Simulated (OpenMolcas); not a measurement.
# C7H9N (o-toluidine): HF/ANO-RCC-MB (DKH2)

Aim: the vertical ionisation energy of C7H9N (o-toluidine) at HF/ANO-RCC-MB (DKH2), from 2 runs. 

The results are computed with OpenMolcas 26.06.

### Step 1. The system as given

The species is C7H9N (17 atoms), meant as a singlet with charge 0. As SMILES, `Cc1ccccc1N`. The shape is that of a GFN2-xTB optimisation. This is one conformer, not always the lowest.

Some bond lengths: C1–C2 1.501 Å, C2–C3 1.384 Å, C3–C4 1.385 Å, C4–C5 1.383 Å, C5–C6 1.381 Å, C2–C7 1.403 Å, C6–C7 1.393 Å, C7–N8 1.386 Å, C1–H9 1.092 Å, C1–H10 1.087 Å, C1–H11 1.090 Å, C3–H12 1.081 Å, C4–H13 1.079 Å, C5–H14 1.080 Å, C6–H15 1.081 Å, N8–H16 1.008 Å. Some angles: C1–C2–C3 120.8°, C1–C2–C7 120.3°, C3–C2–C7 118.8°, C2–C3–C4 121.6°, C3–C4–C5 119.4°, C4–C5–C6 120.0°, C5–C6–C7 120.9°, C2–C7–C6 119.3°, C2–C7–N8 120.8°, C6–C7–N8 119.8°.

### Step 2. The energy at HF/ANO-RCC-MB (DKH2)

File mol.xyz:

```xyz
17

C      1.340200    -1.356960     0.958060
C      0.595240    -0.327200     0.158750
C      1.262530     0.503050    -0.725650
C      0.589850     1.452470    -1.476740
C     -0.781490     1.576420    -1.345170
C     -1.466290     0.762560    -0.464390
C     -0.794730    -0.192470     0.296360
N     -1.511020    -1.044010     1.122210
H      1.248030    -1.163330     2.028760
H      2.396680    -1.343510     0.703100
H      0.948470    -2.354250     0.758120
H      2.334090     0.403240    -0.829800
H      1.133570     2.088340    -2.158840
H     -1.320900     2.310790    -1.925420
H     -2.538090     0.857720    -0.356970
H     -2.435510    -0.726390     1.366240
H     -1.000650    -1.446450     1.891380
```

File job.inp:

```
>>> EXPORT MOLCAS_PRINT=2
&GATEWAY
Coord=mol.xyz
Basis=ANO-RCC-MB
Group=NoSym
&SEWARD
&SCF
PrOrbitals=1 1
```

On the command line:

```bash
export MOLCAS_MEM=1860
pymolcas job.inp > job.log
```

The log of the run:

```text
--- Start Module: gateway ---
[...]
--- Stop Module: gateway /rc=_RC_ALL_IS_WELL_ ---
--- Start Module: seward ---
[...]
      Basis functions           49
--- Stop Module: seward /rc=_RC_ALL_IS_WELL_ ---
[...]
--- Start Module: scf ---
[...]
       Convergence after  11 Iterations
[...]
::    Total SCF energy                               -324.5132986645
[...]
      Total spin, S                                     0.0000000000
[...]
      Total electronic charge=   58.000000
      Total            charge=   -0.000000
[...]
      Dipole Moment (debye):
      Origin of the operator (angstrom)=   -0.1069    0.1215   -0.1306
                   X= -3.9127E-01               Y= -1.7990E-01               Z=  1.7140E+00           Total=  1.7673E+00
      Quadrupole Moment (debye*angstrom):
[...]
--- Stop Module: scf /rc=_RC_ALL_IS_WELL_ ---
[...]
```

Run time: 11 s. Hardware: 1 thread of Arm Neoverse V1, shared host; peak memory 0.41 GiB.

### Step 3. The doublet cation

mol.xyz is that of step 2.

File job.inp:

```
>>> EXPORT MOLCAS_PRINT=2
&GATEWAY
Coord
mol.xyz
Basis
ANO-RCC-MB
Group
NoSym
&SEWARD
&SCF
UHF
Charge
1
Spin
2
PrOrbitals
1 1
```

On the command line:

```bash
export MOLCAS_MEM=1860
pymolcas job.inp > job.log
```

The log of the run:

```text
--- Start Module: gateway ---
[...]
--- Stop Module: gateway /rc=_RC_ALL_IS_WELL_ ---
--- Start Module: seward ---
[...]
      Basis functions           49
--- Stop Module: seward /rc=_RC_ALL_IS_WELL_ ---
[...]
--- Start Module: scf ---
[...]
       Convergence after  23 Iterations
[...]
::    Total SCF energy                               -324.2330866220
[...]
      Total spin, S                                     0.7410429014
[...]
      Total electronic charge=   57.000000
      Total            charge=    1.000000
[...]
      Dipole Moment (debye):
      Origin of the operator (angstrom)=   -0.1069    0.1215   -0.1306
                   X= -3.2181E+00               Y= -1.7396E+00               Z=  3.4810E+00           Total=  5.0497E+00
      Center of Charge (angstrom)
[...]
--- Stop Module: scf /rc=_RC_ALL_IS_WELL_ ---
[...]
```

Wall time 12 s (1 thread of Arm Neoverse V1, shared host); peak memory 0.41 GiB.

### Step 4. What came out

Level: HF/ANO-RCC-MB (DKH2).

| quantity | value |
| --- | --- |
| singlet C7H9N: total energy | -324.51330 Eh |
| singlet C7H9N: dipole moment | 1.77 D |
| singlet C7H9N: HOMO energy | -9.07 eV |
| singlet C7H9N: LUMO energy | 3.96 eV |
| singlet C7H9N: HOMO–LUMO gap | 13.03 eV |
| doublet cation: total energy | -324.23309 Eh |
| doublet cation: HOMO energy (highest over α and β) | -16.42 eV |
| doublet cation: LUMO energy (lowest over α and β) | -6.29 eV |
| doublet cation: ⟨S²⟩ | 1.290 |
| vertical ionisation energy (to the doublet cation) | 7.625 eV |

**Reading.** Removing an electron at fixed nuclei costs 7.62 eV (736 kJ/mol). The negative HOMO energy of the first species, 9.07 eV, lies 1.45 eV above that difference. In a minimal basis such a difference can be off by several eV, whatever the method. Mulliken charges (singlet C7H9N) run from -0.54 on N8 to +0.26 on H17; they depend strongly on the basis. ⟨S²⟩ (doublet cation) is 1.29 where a pure doublet has 0.75: the reference is spin-contaminated. Mulliken charges (doublet cation) run from -0.51 on C1 to +0.40 on H16.
